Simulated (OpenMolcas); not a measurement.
# Ni⁴⁺ among point charges: CASSCF and CASPT2 levels and susceptibility, part 2 of 2

Aim: the splitting of the states of Ni⁴⁺ in the field of 6 point charges, its lowest levels with spin-orbit coupling and its magnetic susceptibility.

OpenMolcas 26.06; ANO-RCC-VTZP, DKH2, active space 6 electrons in 5 orbitals (3d), orbitals: per spin and parity. Surroundings: 6 point charges of -2 e arranged as a tetragonal octahedron (D4h), 2.15 Å from the ion, with the axial distance 2.300 Å. The steps go on from the part before.

### 7 CASPT2: IPEA 0.25, imaginary shift 0.1 (closed shells correlated: 3s 3p)

The input, a.inp:

```
>>> COPY JOB001 $Project.JobIph
&CASPT2
Multistate=5 1 2 3 4 5
NoMult
Frozen=2 3
IPEA=0.25
Imaginary=0.1
MaxIter=60
WThr=0.0 0.3 0.05
PrWF=0.5
NoMix
>>> COPY JOB002 $Project.JobIph
&CASPT2
Multistate=45 1 2 3 4 5 6 7 8 9 10 11 12 13 14 15 16 17 18 19 20 21 22
23 24 25 26 27 28 29 30 31 32 33 34 35 36 37 38 39 40 41 42 43 44 45
NoMult
Frozen=2 3
IPEA=0.25
Imaginary=0.1
MaxIter=60
WThr=0.0 0.3 0.05
PrWF=0.5
NoMix
>>> COPY JOB003 $Project.JobIph
&CASPT2
Multistate=50 1 2 3 4 5 6 7 8 9 10 11 12 13 14 15 16 17 18 19 20 21 22
23 24 25 26 27 28 29 30 31 32 33 34 35 36 37 38 39 40 41 42 43 44 45 46
47 48 49 50
NoMult
Frozen=2 3
IPEA=0.25
Imaginary=0.1
MaxIter=60
WThr=0.0 0.3 0.05
PrWF=0.5
NoMix
```

Log:

```text
Orbital specifications:
      -----------------------

      Symmetry species                           1   2
                                                ag  au
      Frozen orbitals                            2   3
      Inactive orbitals                          1   3
      Active orbitals                            5   0
      Secondary orbitals                        22  23
      Deleted orbitals                           0   0
      Number of basis functions                 30  29
Type of calculation                        SS-CASPT2
      Fock operator                              state-specific
      IPEA shift                                 0.25
      Real shift                                 0.00
      Imaginary shift                            0.10
      The input orbitals will be transformed to quasi-canonical
Reference energy:       -1526.6224049177
      E2 (Non-variational):      -0.4568759661
      Shift correction:          -0.0000454585
      E2 (Variational):          -0.4569214246
      Total energy:           -1527.0793263422
      Residual norm:              0.0000003859
      Reference weight:           0.96096
      Contributions to the CASPT2 correlation energy
      Active & Virtual Only:         -0.1241546228
      One Inactive Excited:          -0.2338232837
      Two Inactive Excited:          -0.0988980596
Reference energy:       -1526.6224049177
      E2 (Non-variational):      -0.4568811251
      Shift correction:          -0.0000454600
      E2 (Variational):          -0.4569265851
      Total energy:           -1527.0793315027
      Residual norm:              0.0000003859
      Reference weight:           0.96096
      Contributions to the CASPT2 correlation energy
      Active & Virtual Only:         -0.1241540972
      One Inactive Excited:          -0.2338289503
      Two Inactive Excited:          -0.0988980776
::    CASPT2 Root  1     Total energy:  -1527.07932634
::    CASPT2 Root  2     Total energy:  -1527.07933150
::    CASPT2 Root  3     Total energy:  -1527.07541405
::    CASPT2 Root  4     Total energy:  -1527.07511867
::    CASPT2 Root  5     Total energy:  -1527.06939374
Orbital specifications:
      -----------------------

      Symmetry species                           1   2
                                                ag  au
      Frozen orbitals                            2   3
      Inactive orbitals                          1   3
      Active orbitals                            5   0
      Secondary orbitals                        22  23
      Deleted orbitals                           0   0
      Number of basis functions                 30  29
Type of calculation                        SS-CASPT2
      Fock operator                              state-specific
      IPEA shift                                 0.25
      Real shift                                 0.00
      Imaginary shift                            0.10
      The input orbitals will be transformed to quasi-canonical
Reference energy:       -1526.4902369309
      E2 (Non-variational):      -0.4643299212
      Shift correction:          -0.0000450234
      E2 (Variational):          -0.4643749446
      Total energy:           -1526.9546118756
      Residual norm:              0.0000001385
      Reference weight:           0.96045
      Contributions to the CASPT2 correlation energy
      Active & Virtual Only:         -0.1258379810
      One Inactive Excited:          -0.2457035352
      Two Inactive Excited:          -0.0927884050
Reference energy:       -1526.4902369309
      E2 (Non-variational):      -0.4643299223
      Shift correction:          -0.0000450234
      E2 (Variational):          -0.4643749458
      Total energy:           -1526.9546118767
      Residual norm:              0.0000001385
      Reference weight:           0.96045
      Contributions to the CASPT2 correlation energy
      Active & Virtual Only:         -0.1258379822
      One Inactive Excited:          -0.2457035353
      Two Inactive Excited:          -0.0927884049
::    CASPT2 Root  1     Total energy:  -1526.95461188
::    CASPT2 Root  2     Total energy:  -1526.95461188
::    CASPT2 Root  3     Total energy:  -1526.95310223
::    CASPT2 Root  4     Total energy:  -1526.95254133
::    CASPT2 Root  5     Total energy:  -1526.95254133
::    CASPT2 Root  6     Total energy:  -1526.95249020
::    CASPT2 Root  7     Total energy:  -1526.95141685
::    CASPT2 Root  8     Total energy:  -1526.95003828
::    CASPT2 Root  9     Total energy:  -1526.95046223
::    CASPT2 Root 10     Total energy:  -1526.95046223
::    CASPT2 Root 11     Total energy:  -1526.94934318
::    CASPT2 Root 12     Total energy:  -1526.95280565
::    CASPT2 Root 13     Total energy:  -1526.95280565
::    CASPT2 Root 14     Total energy:  -1526.95293588
::    CASPT2 Root 15     Total energy:  -1526.94200947
::    CASPT2 Root 16     Total energy:  -1526.94185853
::    CASPT2 Root 17     Total energy:  -1526.94174382
::    CASPT2 Root 18     Total energy:  -1526.94174382
::    CASPT2 Root 19     Total energy:  -1526.94128379
::    CASPT2 Root 20     Total energy:  -1526.94128380
::    CASPT2 Root 21     Total energy:  -1526.94036980
::    CASPT2 Root 22     Total energy:  -1526.92654524
::    CASPT2 Root 23     Total energy:  -1526.92617418
::    CASPT2 Root 24     Total energy:  -1526.92617418
::    CASPT2 Root 25     Total energy:  -1526.92335892
::    CASPT2 Root 26     Total energy:  -1526.92277412
::    CASPT2 Root 27     Total energy:  -1526.92130603
::    CASPT2 Root 28     Total energy:  -1526.92130602
::    CASPT2 Root 29     Total energy:  -1526.92189541
::    CASPT2 Root 30     Total energy:  -1526.92066730
Orbital specifications:
      -----------------------

      Symmetry species                           1   2
                                                ag  au
      Frozen orbitals                            2   3
      Inactive orbitals                          1   3
      Active orbitals                            5   0
      Secondary orbitals                        22  23
      Deleted orbitals                           0   0
      Number of basis functions                 30  29
Type of calculation                        SS-CASPT2
      Fock operator                              state-specific
      IPEA shift                                 0.25
      Real shift                                 0.00
      Imaginary shift                            0.10
      The input orbitals will be transformed to quasi-canonical
Reference energy:       -1526.4259279447
      E2 (Non-variational):      -0.4622412143
      Shift correction:          -0.0000426176
      E2 (Variational):          -0.4622838319
      Total energy:           -1526.8882117767
      Residual norm:              0.0000000783
      Reference weight:           0.96134
      Contributions to the CASPT2 correlation energy
      Active & Virtual Only:         -0.1253176351
      One Inactive Excited:          -0.2457282873
      Two Inactive Excited:          -0.0911952919
Reference energy:       -1526.4245815040
      E2 (Non-variational):      -0.4656966621
      Shift correction:          -0.0000443861
      E2 (Variational):          -0.4657410482
      Total energy:           -1526.8903225522
      Residual norm:              0.0000000938
      Reference weight:           0.96060
      Contributions to the CASPT2 correlation energy
      Active & Virtual Only:         -0.1262456236
      One Inactive Excited:          -0.2494010336
      Two Inactive Excited:          -0.0900500048
::    CASPT2 Root  1     Total energy:  -1526.88821178
::    CASPT2 Root  2     Total energy:  -1526.89032255
::    CASPT2 Root  3     Total energy:  -1526.89032255
::    CASPT2 Root  4     Total energy:  -1526.88857279
::    CASPT2 Root  5     Total energy:  -1526.88870504
::    CASPT2 Root  6     Total energy:  -1526.88870504
::    CASPT2 Root  7     Total energy:  -1526.88793353
::    CASPT2 Root  8     Total energy:  -1526.88727731
::    CASPT2 Root  9     Total energy:  -1526.88771228
::    CASPT2 Root 10     Total energy:  -1526.88598862
::    CASPT2 Root 11     Total energy:  -1526.88280608
::    CASPT2 Root 12     Total energy:  -1526.88280608
::    CASPT2 Root 13     Total energy:  -1526.88337911
::    CASPT2 Root 14     Total energy:  -1526.88555708
::    CASPT2 Root 15     Total energy:  -1526.88398883
::    CASPT2 Root 16     Total energy:  -1526.88398884
::    CASPT2 Root 17     Total energy:  -1526.88395818
::    CASPT2 Root 18     Total energy:  -1526.88441700
::    CASPT2 Root 19     Total energy:  -1526.88338275
::    CASPT2 Root 20     Total energy:  -1526.87785291
::    CASPT2 Root 21     Total energy:  -1526.87742958
::    CASPT2 Root 22     Total energy:  -1526.87742958
::    CASPT2 Root 23     Total energy:  -1526.85883293
::    CASPT2 Root 24     Total energy:  -1526.85682501
::    CASPT2 Root 25     Total energy:  -1526.85396242
::    CASPT2 Root 26     Total energy:  -1526.85396242
::    CASPT2 Root 27     Total energy:  -1526.85063105
::    CASPT2 Root 28     Total energy:  -1526.84714245
::    CASPT2 Root 29     Total energy:  -1526.81303273
::    CASPT2 Root 30     Total energy:  -1526.81303273
```

Time for this run: 10 s (1 thread of Arm Neoverse V2, shared host).

SS-CASPT2: lowest energy less the reference's lowest, -0.4569 hartree; reference weights 0.950 to 0.961.

Spin-free states, with their symmetry labels:

```csv
state,degeneracy,E (cm-1),free-ion L (%)
5E,2,0,D (100)
5A1,1,859,D (100)
5B2,1,924,D (100)
5B1,1,2181,D (100)
3E,2,27372,H (98)
3A2,1,27704,H (98)
3A2,1,27740,P (93)
3E,2,27769,P (76)
3E,2,27827,H (99)
3B2,1,27838,H (99)
3A2,1,28073,H (94)
3E,2,28283,H (95)
3A1,1,28376,H (100)
3B1,1,28529,H (99)
3B2,1,30138,F (96)
3A2,1,30171,F (90)
3E,2,30196,F (97)
3E,2,30297,F (76)
3B1,1,30498,F (99)
3B2,1,33532,G (96)
3E,2,33614,G (98)
3A1,1,34231,G (100)
3B1,1,34360,G (98)
3A2,1,34553,G (98)
```

With spin-orbit coupling:

```tsv
E (cm-1)	Degeneracy	Label	2S+1	g
0	1	B2	5	
26	2	E	5	0.00 0.00 6.96
66	1	B1	5	
92	2	E	5	0.00 0.00 0.19
110	1	A1	5	
690	1	A2	5	
820	2	E	5	0.00 0.00 4.93
1070	1	A1	5	
1100	1	A2	5	
1480	1	B2	5	
1500	2	E	5	0.00 0.00 5.67
1610	1	B1	5	
1800	1	B2	5	
1920	2	E	5	0.00 0.00 3.51
1960	1	A1	5	
2860	1	B1	5	
2960	2	E	5	0.00 0.00 1.62
3180	1	A2	5	
3190	1	A1	5	
27220	1	A1	3	
27230	2	E	3	0.00 0.00 2.86
27280	1	B1	3	
27290	1	B2	3	
27580	1	B1	3
```

Powder χT (cm³ K/mol): 0.44 at 2 K, 1.10 at 5 K, 2.15 at 10 K, 3.45 at 20 K, 4.57 at 50 K, 4.92 at 100 K, 5.01 at 150 K, 5.06 at 200 K, 5.09 at 250 K, 5.10 at 300 K.

### 8 The methods side by side

A. CASSCF
B. SS-CASPT2, IPEA 0.25, imaginary shift 0.1 (closed shells correlated: 3s 3p)

```csv
method,ground state,first state of that spin (cm-1),first gap with spin-orbit (cm-1),χT at 300 K
A,5E,5A1 705.1,31.0,5.20
B,5E,5A1 859.2,26.3,5.10
```

### 9 Summary of results

The summary covers parts 1 to 2.

```
                                            quantity                                                                        value
                                              method  SS-CASPT2, IPEA 0.25, imaginary shift 0.1 (closed shells correlated: 3s 3p)
                              spin-free ground state                                               5E, 2-fold in its orbital part
first state of the same spin within the active space                                                              5A1 at 859 cm⁻¹
                                        lowest level                                                                    1-fold B2
                                          next level                                                                    26.3 cm⁻¹
                                         χT at 300 K                                                               5.10 cm³ K/mol
                           effective moment at 300 K                                                                      6.39 μB
```

Cost by method:

```csv
method,time of its own steps,time with the reference
A. CASSCF,20 s,20 s
"B. SS-CASPT2, IPEA 0.25, imaginary shift 0.1, +3s 3p",10 s,30 s
```

Times are of one thread on a shared host.

In words: The spin-free ground state (5E) comes to 100 % from free-ion D terms and keeps the highest spin of the shell. χT at 300 K is 5.10, against 3.01 cm³ K/mol for the spin alone, so orbital moment adds to it. An active space of the d shell alone favours high spin; real ions in strong fields can be low spin. The field of point charges can differ much from that of real complexes. With metal d orbitals alone active, the gaps between spin states are rough; where two lie within a few thousand cm-1, their order is open. This is an electrostatic model: the charges have no orbitals.
